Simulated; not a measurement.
# BP (ordered beta-tin type): the structure under pressure, part 4 of 4

The task, for BP (ordered beta-tin type): follow the structure under pressure.

DFT PBEsol, scalar-relativistic, plane waves, PAW. Earlier steps stand in the parts before.

## (5) Cell and atoms relaxed at 180 GPa

It takes the final geometry of step 4.

input.yaml

```yaml
crystal:
  lattice:
    - [-1.7869659237, 1.7869659237, 1.0538444929]
    - [1.7869659237, -1.7869659237, 1.0538444929]
    - [1.7869659237, 1.7869659237, -1.0538444929]
  atoms:
    - { symbol: B, position: [0.0, 0.0, 0.0] }
    - { symbol: P, position: [0.75, 0.25, 0.5] }
scf:
  occupations: { method: gaussian, width: 0.1 }
output:
  forces: true
  stress: true
  eigenvalues: true
  write_density: true
  write_potential: true
  elf: true
  volumetric_format: npy
hamiltonian:
  xc: pbesol
basis:
  ecutwfc: 560
kpoints:
  mp_grid: { grid: [16, 16, 16] }
relax:
  f_tol: 0.003
  max_steps: 60
  cell: { stress_tol: 0.02, p_target: 180 }
```

Command:

```sh
dft run input.yaml --threads 1 --pin off --max-ram 2867MiB --backend cpu --events-out ev --progress --plain --runs-dir out
```

The log of the run:

```text
Engine: dft, x86_64-unknown-linux-gnu
Pseudopotentials: kind: paw
Pseudopotential: B, paw, valence charge 3, recommended cutoff 420 eV (normal), B.paw
Pseudopotential: P, paw, valence charge 5, recommended cutoff 420 eV (normal), P.paw
Functional definition: PBEsol
  exchange = pbesol_x
  correlation = pbesol_c
Crystal: 2 atoms, lattice volume = 13.461 Å³
Basis set: ecut = 560 eV, 393 PW (Γ), exchange–correlation on 48×48×48 points (8 copies of the dense FFT grid, shifted against one another)
Bands: 8, of which v1, the nominal top of the filled ones, is band 4 counted from 1 (3 counted from 0)
Symmetry: 8 space group operations
Space group: I-4m2 (ITA 119), of the structure as read, at distance tolerance 2.4e-5 Å
k-points: 349 of 4096 (time reversal used)
Non-local potential: B, projectors of the file, l = 0: 2, l = 1: 2, l = 2: 1
Non-local potential: P, projectors of the file, l = 0: 2, l = 1: 2, l = 2: 2
PAW form: soft (Blöchl's): semilocal exchange-correlation on the pseudo side does not see the compensation charge
PAW frozen core: B, regenerated for the run's functional, and the local potential with it (the file was generated under x = pbe(κ = 0.804, μ = 0.2195149727645171), c = pbe(β = 0.06672455060314922))
PAW frozen core: P, regenerated for the run's functional, and the local potential with it (the file was generated under x = pbe(κ = 0.804, μ = 0.2195149727645171), c = pbe(β = 0.06672455060314922))
PAW one-centre angular grid: B, 110 points (default); XC on 64 Gauss nodes
PAW one-centre angular grid: P, 110 points (default); XC on 64 Gauss nodes
Initial density: superposition of atomic densities (neutral atoms: chi_scale 0, normalization atom), corrected by the library's trained network
Initial wavefunctions: pseudopotential atomic-orbital guess
Functional: x = pbesol(κ = 0.804, μ = 0.12345679012345678), c = pbesol(β = 0.046)
SCF iter   1: F=—  HF=-889.671982 eV  |F-HF|=—  |Δ(HF+E_count)|=         —  Δρ=1.76e-2  dr2=4.28e-2  ethr=1.77e-3  ⟨swp⟩=5.1  Hψ=22750  notcnv=0
preconditioner: auto → none  [metal: Δε(μ)=0.006 eV  Ē_g=16.393 eV  σ=0.100 eV  W_gap=0.03  n_scr=4 (ndim 8)  ℏωp=28.6 eV  f_vac=0.000  D(μ)=0.53/eV (n_scr^D=4)  sad-step TF]
SCF iter   2: F=—  HF=-889.659348 eV  |F-HF|=—  |Δ(HF+E_count)|=   1.26e-2  Δρ=9.11e-3  dr2=1.06e-2  ethr=5.35e-4  ⟨swp⟩=1.0  Hψ=5602  notcnv=0
SCF iter   3: F=—  HF=-889.655079 eV  |F-HF|=—  |Δ(HF+E_count)|=   4.27e-3  Δρ=5.68e-4  dr2=3.33e-5  ethr=1.33e-4  ⟨swp⟩=2.3  Hψ=3980  notcnv=0
SCF iter   4: F=—  HF=-889.655069 eV  |F-HF|=—  |Δ(HF+E_count)|=   9.88e-6  Δρ=8.71e-5  dr2=9.96e-7  ethr=4.16e-7  ⟨swp⟩=2.4  Hψ=4099  notcnv=0  defer=1
iter 5 did not close the SCF: its close was put off for the readings that it lacked (scf_convergence_deferred on its scf_iter line)
SCF iter   5: F=-889.655068 eV  HF=-889.655068 eV  |F-HF|=4.88e-11  |Δ(HF+E_count)|=   3.28e-7  Δρ=5.05e-6  dr2=1.11e-9  ethr=1.24e-8  ⟨swp⟩=2.3  Hψ=3906  notcnv=0  defer=1
SCF iter   6: F=-889.655068 eV  HF=-889.655068 eV  |F-HF|=7.50e-12  |Δ(HF+E_count)|=  4.08e-10  Δρ=4.67e-7  dr2=1.51e-11  ethr=1.39e-11  ⟨swp⟩=5.2  Hψ=14264  notcnv=0
SCF 1 converged in 6 iterations: F = -889.655068 eV  dr2 = 1.51e-11
relax step   1: F+E_penalty+E_count = -889.65506840 eV  Δ(F+E_penalty+E_count) = +0.000e0 eV  max|allowed force component| = 8.327e-17 eV/Å  Δτ_max = 0.0000 Å  P = +140.002 GPa  Ω = 13.461 Å³  (6 SCF iters, dr2 threshold 1.00e-7 eV, accepted)
Crystal: 2 atoms, lattice volume = 12.910 Å³
Basis set: ecut = 560 eV, 383 PW (Γ), exchange–correlation on 48×48×48 points (8 copies of the dense FFT grid, shifted against one another)
Initial density: handed on by an earlier stage of this run
Initial wavefunctions: those handed on with the density
iter 1 solved again at ethr=5.73e-5 eV; its pass at ethr=3.10e-3 eV (dr2=4.58e-3 eV) is discarded
SCF iter   1: F=—  HF=-889.127173 eV  |F-HF|=—  |Δ(HF+E_count)|=         —  Δρ=6.60e-3  dr2=4.57e-3  ethr=5.73e-5  ⟨swp⟩=1.0  Hψ=25149  notcnv=0
preconditioner: auto → none  [metal: Δε(μ)=0.014 eV  Ē_g=16.864 eV  σ=0.100 eV  W_gap=0.08  n_scr=4 (ndim 8)  ℏωp=29.2 eV  f_vac=0.000  D(μ)=0.51/eV (n_scr^D=4)]
SCF iter   2: F=—  HF=-889.125424 eV  |F-HF|=—  |Δ(HF+E_count)|=   1.75e-3  Δρ=2.08e-3  dr2=2.91e-4  ethr=5.72e-5  ⟨swp⟩=2.3  Hψ=3993  notcnv=0
SCF iter   3: F=—  HF=-889.125276 eV  |F-HF|=—  |Δ(HF+E_count)|=   1.49e-4  Δρ=6.55e-4  dr2=2.74e-5  ethr=3.64e-6  ⟨swp⟩=1.8  Hψ=3717  notcnv=0
SCF iter   4: F=—  HF=-889.125262 eV  |F-HF|=—  |Δ(HF+E_count)|=   1.40e-5  Δρ=7.42e-5  dr2=2.76e-7  ethr=3.43e-7  ⟨swp⟩=2.0  Hψ=4169  notcnv=0
SCF iter   5: F=-889.125262 eV  HF=-889.125262 eV  |F-HF|=1.24e-10  |Δ(HF+E_count)|=   1.13e-7  Δρ=2.29e-6  dr2=3.22e-10  ethr=2.50e-9  ⟨swp⟩=8.2  Hψ=18504  notcnv=0
SCF 2 converged in 5 iterations: F = -889.125262 eV  dr2 = 3.22e-10
relax step   2: F+E_penalty+E_count = -889.12526167 eV  Δ(F+E_penalty+E_count) = +5.298e-1 eV  max|allowed force component| = 1.110e-16 eV/Å  Δτ_max = 0.0000 Å  P = +168.708 GPa  Ω = 12.910 Å³  energy of the carried Pulay correction = +7.029e-5 eV  (5 SCF iters, dr2 threshold 2.00e-7 eV, accepted)
Crystal: 2 atoms, lattice volume = 12.713 Å³
iter 1 solved again at ethr=1.23e-5 eV; its pass at ethr=3.10e-3 eV (dr2=9.85e-4 eV) is discarded
SCF iter   1: F=—  HF=-888.911420 eV  |F-HF|=—  |Δ(HF+E_count)|=         —  Δρ=3.03e-3  dr2=1.00e-3  ethr=1.23e-5  ⟨swp⟩=1.0  Hψ=23297  notcnv=0
preconditioner: auto → none  [metal: Δε(μ)=0.011 eV  Ē_g=17.036 eV  σ=0.100 eV  W_gap=0.06  n_scr=0 (ndim 8)  ℏωp=29.5 eV  f_vac=0.000  D(μ)=0.51/eV (n_scr^D=4)]
SCF iter   2: F=—  HF=-888.911039 eV  |F-HF|=—  |Δ(HF+E_count)|=   3.81e-4  Δρ=8.57e-4  dr2=4.80e-5  ethr=1.23e-5  ⟨swp⟩=2.3  Hψ=3963  notcnv=0
SCF iter   3: F=—  HF=-888.911015 eV  |F-HF|=—  |Δ(HF+E_count)|=   2.42e-5  Δρ=2.96e-4  dr2=5.17e-6  ethr=6.01e-7  ⟨swp⟩=1.5  Hψ=3207  notcnv=0
SCF iter   4: F=-888.911012 eV  HF=-888.911012 eV  |F-HF|=1.69e-8  |Δ(HF+E_count)|=   2.86e-6  Δρ=2.72e-5  dr2=3.63e-8  ethr=2.50e-9  ⟨swp⟩=6.7  Hψ=18773  notcnv=0
SCF 3 converged in 4 iterations: F = -888.911012 eV  dr2 = 3.63e-8
relax step   3: F+E_penalty+E_count = -888.91101195 eV  Δ(F+E_penalty+E_count) = +2.142e-1 eV  max|allowed force component| = 1.110e-16 eV/Å  Δτ_max = 0.0000 Å  P = +180.399 GPa  Ω = 12.713 Å³  energy of the carried Pulay correction = +9.595e-5 eV  (4 SCF iters, dr2 threshold 2.00e-7 eV, accepted)
Crystal: 2 atoms, lattice volume = 12.720 Å³
iter 1 solved again at ethr=6.13e-8 eV; its pass at ethr=3.10e-3 eV (dr2=4.90e-6 eV) is discarded
SCF iter   1: F=—  HF=-888.919032 eV  |F-HF|=—  |Δ(HF+E_count)|=         —  Δρ=2.40e-4  dr2=5.41e-6  ethr=6.13e-8  ⟨swp⟩=2.7  Hψ=24176  notcnv=0
preconditioner: auto → none  [metal: Δε(μ)=0.015 eV  Ē_g=17.029 eV  σ=0.100 eV  W_gap=0.09  n_scr=0 (ndim 8)  ℏωp=29.4 eV  f_vac=0.000  D(μ)=0.50/eV (n_scr^D=4)]
SCF iter   2: F=—  HF=-888.919030 eV  |F-HF|=—  |Δ(HF+E_count)|=   2.00e-6  Δρ=8.39e-5  dr2=5.58e-7  ethr=6.13e-8  ⟨swp⟩=1.9  Hψ=3745  notcnv=0
SCF iter   3: F=-888.919030 eV  HF=-888.919030 eV  |F-HF|=1.28e-8  |Δ(HF+E_count)|=   2.17e-7  Δρ=1.54e-5  dr2=2.07e-8  ethr=2.50e-9  ⟨swp⟩=8.8  Hψ=18975  notcnv=0
SCF 4 converged in 3 iterations: F = -888.919030 eV  dr2 = 2.07e-8
relax step   4: F+E_penalty+E_count = -888.91902950 eV  Δ(F+E_penalty+E_count) = -8.018e-3 eV  max|allowed force component| = 1.110e-16 eV/Å  Δτ_max = 0.0000 Å  P = +180.025 GPa  Ω = 12.720 Å³  energy of the carried Pulay correction = +9.496e-5 eV  (3 SCF iters, dr2 threshold 2.00e-7 eV, accepted)
Crystal: 2 atoms, lattice volume = 12.721 Å³
iter 1 solved again at ethr=1.15e-8 eV; its pass at ethr=3.10e-3 eV (dr2=9.23e-7 eV) is discarded
SCF iter   1: F=—  HF=-888.919821 eV  |F-HF|=—  |Δ(HF+E_count)|=         —  Δρ=9.94e-5  dr2=9.85e-7  ethr=1.15e-8  ⟨swp⟩=2.1  Hψ=23673  notcnv=0
preconditioner: auto → none  [metal: Δε(μ)=0.004 eV  Ē_g=17.029 eV  σ=0.100 eV  W_gap=0.02  n_scr=0 (ndim 8)  ℏωp=29.4 eV  f_vac=0.000  D(μ)=0.50/eV (n_scr^D=4)]
SCF iter   2: F=-888.919821 eV  HF=-888.919821 eV  |F-HF|=3.85e-8  |Δ(HF+E_count)|=   3.52e-7  Δρ=3.23e-5  dr2=7.96e-8  ethr=2.50e-9  ⟨swp⟩=5.7  Hψ=14456  notcnv=0
SCF 5 converged in 2 iterations: F = -888.919821 eV  dr2 = 7.96e-8
relax step   5: F+E_penalty+E_count = -888.91982104 eV  Δ(F+E_penalty+E_count) = -7.915e-4 eV  max|allowed force component| = 1.110e-16 eV/Å  Δτ_max = 0.0000 Å  P = +180.001 GPa  Ω = 12.721 Å³  energy of the carried Pulay correction = +9.485e-5 eV  (2 SCF iters, dr2 threshold 2.00e-7 eV, accepted)
Initial wavefunctions: pseudopotential atomic-orbital guess (no wavefunctions were taken with the density)
iter 1 solved again at ethr=4.08e-8 eV; its pass at ethr=3.10e-3 eV (dr2=3.27e-6 eV) is discarded
SCF iter   1: F=—  HF=-888.919720 eV  |F-HF|=—  |Δ(HF+E_count)|=         —  Δρ=5.24e-5  dr2=9.54e-8  ethr=4.08e-8  ⟨swp⟩=3.2  Hψ=31440  notcnv=0
SCF iter   2: F=—  HF=-888.919719 eV  |F-HF|=—  |Δ(HF+E_count)|=   5.24e-8  Δρ=2.45e-5  dr2=1.55e-8  ethr=1.19e-9  ⟨swp⟩=1.1  Hψ=2820  notcnv=0
SCF iter   3: F=—  HF=-888.919720 eV  |F-HF|=—  |Δ(HF+E_count)|=   6.51e-9  Δρ=2.75e-6  dr2=2.11e-10  ethr=1.94e-10  ⟨swp⟩=1.7  Hψ=3541  notcnv=0
SCF iter   4: F=—  HF=-888.919720 eV  |F-HF|=—  |Δ(HF+E_count)|=  9.35e-11  Δρ=8.62e-7  dr2=1.55e-11  ethr=2.64e-12  ⟨swp⟩=2.3  Hψ=3987  notcnv=0
SCF iter   5: F=-888.919720 eV  HF=-888.919720 eV  |F-HF|=4.55e-13  |Δ(HF+E_count)|=  1.23e-11  Δρ=1.39e-7  dr2=5.67e-13  ethr=1.00e-12  ⟨swp⟩=4.9  Hψ=9423  notcnv=0
SCF 6 converged in 5 iterations: F = -888.919720 eV  dr2 = 5.67e-13
relax step   6: F+E_penalty+E_count = -888.91971950 eV  Δ(F+E_penalty+E_count) = +1.015e-4 eV  max|allowed force component| = 1.110e-16 eV/Å  Δτ_max = 0.0000 Å  P = +180.004 GPa  Ω = 12.721 Å³  stress off target by 4.61e-3 GPa  SCF on the basis re-selected at this cell (its energy is not comparable with the rows above)  (5 SCF iters)
basis re-selected at this cell: Δ(F+E_penalty+E_count) = +1.015e-4 eV, ΔP = +0.003 GPa vs the last step (what re-selecting the basis moved, of the pressure what is left beyond the Pulay correction that the steps carried, after the strain that the cell walked since its last selection, with what the two solves' SCF thresholds leave and, on support functions, any second-order correction that the steps lacked; it is no measure of the basis error at this ecutwfc). This SCF's stress stands 4.61e-3 GPa from its target on what of the cell is left free (relax.cell.stress_tol is 2.00e-2 GPa) and its largest allowed force component is 1.11e-16 eV/Å (relax.f_tol is 3.00e-3 eV/Å): within both
SCF converged after 5 iterations
Free energy (F): -888.919720 eV
Harris-Foulkes:  -888.919720 eV  (|F-HF|=4.55e-13)
Internal energy: -888.917201 eV  (E = F + TS)
E sigma→0 (E₀):  -888.918460 eV
Entropy (-TS):   -0.002519 eV (-1.259 meV/atom)
Fermi energy:    20.594048 eV
--- Per-component energies (eV) ---
  E_band       = 91.102572
  E_kinetic    = 149.622507
  E_local      = 12.610226  (includes V_loc(G=0)·N_el)
  E_nonlocal   = 48.700618
  E_hartree    = 2.071710
  E_xc         = -103.818505
  E_vxc        = -112.756808  (∫ρ·V_xc dr)
  E_paw        = -630.620234  (= ΣΔE_a)
  E_vpaw       = -11.217389  (= ΣTr[D̂ρ^β])
  E_aug_tail   = -0.000001  (compensation charges beyond the density's cutoff)
  E_ewald      = -367.544328
  E_core_change = 0.060807  (= ΣΔE_core)
  E_smearing   = -0.002519  (= −TS)
  E_closure    = 0.000000  (closes the sum)
  Σ components = -888.919720   (vs F -888.919720, Δ=0.00e0)
--- Forces (eV/Å), atoms counted from 1 ---
  atom   1  B     -0.00000000     0.00000000     0.00000000
  atom   2  P      0.00000000     0.00000000    -0.00000000
  max |Σ_I F_I| component: 5.55e-17 eV/Å
--- Stress (GPa, compression-positive) ---
      180.004608       0.000000       0.000000
        0.000000     180.004608       0.000000
        0.000000       0.000000     180.002078
  P = ⅓ Tr σ = 180.0038 GPa (1800.038 kbar)
--- Band table (eV; the first three rows and the last of 349) ---
  k-point 0: bands = ["-2.2298", "15.9876", "15.9876", "21.7439", "22.2769", "30.9677", "34.7504", "34.7504"]
  k-point 1: bands = ["-2.1483", "15.1535", "16.0663", "22.0808", "22.9215", "30.7134", "33.8673", "34.6815"]
  k-point 2: bands = ["-1.9042", "13.4357", "16.3017", "22.2882", "24.8536", "29.9225", "32.7929", "34.4288"]
  k-point 348: bands = ["7.4139", "7.4139", "7.8323", "11.2969", "25.9308", "29.6772", "40.4271", "40.4271"]
--- Relaxed structure (5 steps of the walk, 5 accepted, 1 SCFs on fresh bases) ---
  F+E_penalty+E_count = -888.91971950 eV   max|allowed force component| = 1.110e-16 eV/Å   (the final SCF, on the basis selected at the relaxed cell)
  cell:  # Å, volume = 12.7209 Å³
    - [-1.7559402902489847, 1.7559402902489847, 1.0314291204040447]
    - [1.7559402902489847, -1.7559402902489847, 1.0314291204040447]
    - [1.7559402902489847, 1.7559402902489847, -1.0314291204040447]
  atoms:
    - { symbol: B, position: [-1.6840083507995638e-36, -1.9197695199115028e-34, -1.9366096034194984e-34] }
    - { symbol: P, position: [0.7500000000000001, 0.25, 0.5000000000000001] }
```

Wall time 60 s (1 thread of Intel Xeon at 2.30GHz, shared host); peak memory 0.46 GiB.

Step by step:

```
step  E - E(step 1) (eV/cell)  largest force component (eV/Å)  pressure (GPa)  volume (Å³)
   1                   0.0000                          0.0000          140.00        13.46
   2                   0.5298                          0.0000          168.71        12.91
   3                   0.7441                          0.0000          180.40        12.71
   4                   0.7360                          0.0000          180.03        12.72
   5                   0.7352                          0.0000          180.00        12.72
   6                   0.7353                          0.0000          180.00        12.72
```

Step 1 is the start. Step 6 repeats the geometry before it on a plane-wave basis chosen anew for that cell, so its energy need not be comparable with the rows above.

Lengths and angles in the start's conventional setting:

«Before» is this run's own start.

|  | before | after | change |
| --- | --- | --- | --- |
| a (Å) | 3.574 | 3.512 | -1.7 % |
| b (Å) | 3.574 | 3.512 | -1.7 % |
| c (Å) | 2.108 | 2.063 | -2.1 % |
| volume (Å³/atom) | 6.73 | 6.36 | -5.5 % |
| shortest distance (Å) | 1.863 | 1.830 | -1.8 % |
| space group (0.01 Å) | I-4m2 | I-4m2 | same |

The run keeps the 8 symmetry operations of the start, so it could not have lowered the symmetry.

The maps below are laid out on this run's own conventional cell (a, b, c = 3.512, 3.512, 2.063 Å).

Density in a lattice plane of the grid's cell (edges 3.51 and 2.06 Å, at 0.000 of the third edge), which holds B and P.

Ten even steps from '0' (0.05 e/Å³) to '9' (1.04 e/Å³):
```
356887777888888877778765
566766566778887766566766
666554455678887655445566
555444445678887654444455
544433445678887654433444
444444456666666665444444
554455666543234566655445
566666777521012577766666
667778898520002589887776
567899999631013699999876
357999999753235799999975
246899999876667899999864
```
Columns run along the first of these edges and rows up along the second, over one cell in 24 and 12 even steps from the bottom left corner. Atoms in the plane (fractional): B at (0.00, 0.00), P at (0.50, 0.25).

ELF in the same plane.

Ten even steps from '0' (0.00) to '9' (0.89):
```
001467888777777788876410
112466666788888766666421
334454455678887655445443
555443345678887654334455
665443345667776654334456
655544455444444455444555
666666665210001356666666
556778876200000267887765
345789987300000378998754
124699998410001489999742
002589999631013699998520
001489999764446799998410
```
Columns run along the first of these edges and rows up along the second, over one cell in 24 and 12 even steps from the bottom left corner. Atoms in the plane (fractional): B at (0.00, 0.00), P at (0.50, 0.25).

Both are smooth fields of the valence electrons: close to the nuclei they are not physical.

Outside the cores ELF peaks at 0.90 on the P–B line, 0.8 Å from P; 0.79 on the P–P line, 0.9 Å from P; 0.56 on the B–B line, 0.8 Å from B.

## (6) The runs side by side

This closing draws on all 4 parts.

| step | volume (Å³/atom) | pressure (GPa) | energy above the lowest (meV/atom) | gap on the mesh (eV) | time |
| --- | --- | --- | --- | --- | --- |
| 2 | 7.87 | 60.0 | 0.0 | 0.00 | 2.2 min |
| 3 | 7.21 | 100.0 | 325.2 | 0.00 | 76 s |
| 4 | 6.73 | 140.0 | 680.5 | 0.00 | 70 s |
| 5 | 6.36 | 180.0 | 1048.1 | 0.00 | 60 s |

What this shows: From 60 to 180 GPa the volume falls by 19.2 %; both ends are metals on the mesh. The space group stays I-4m2, which the runs' symmetry holds.
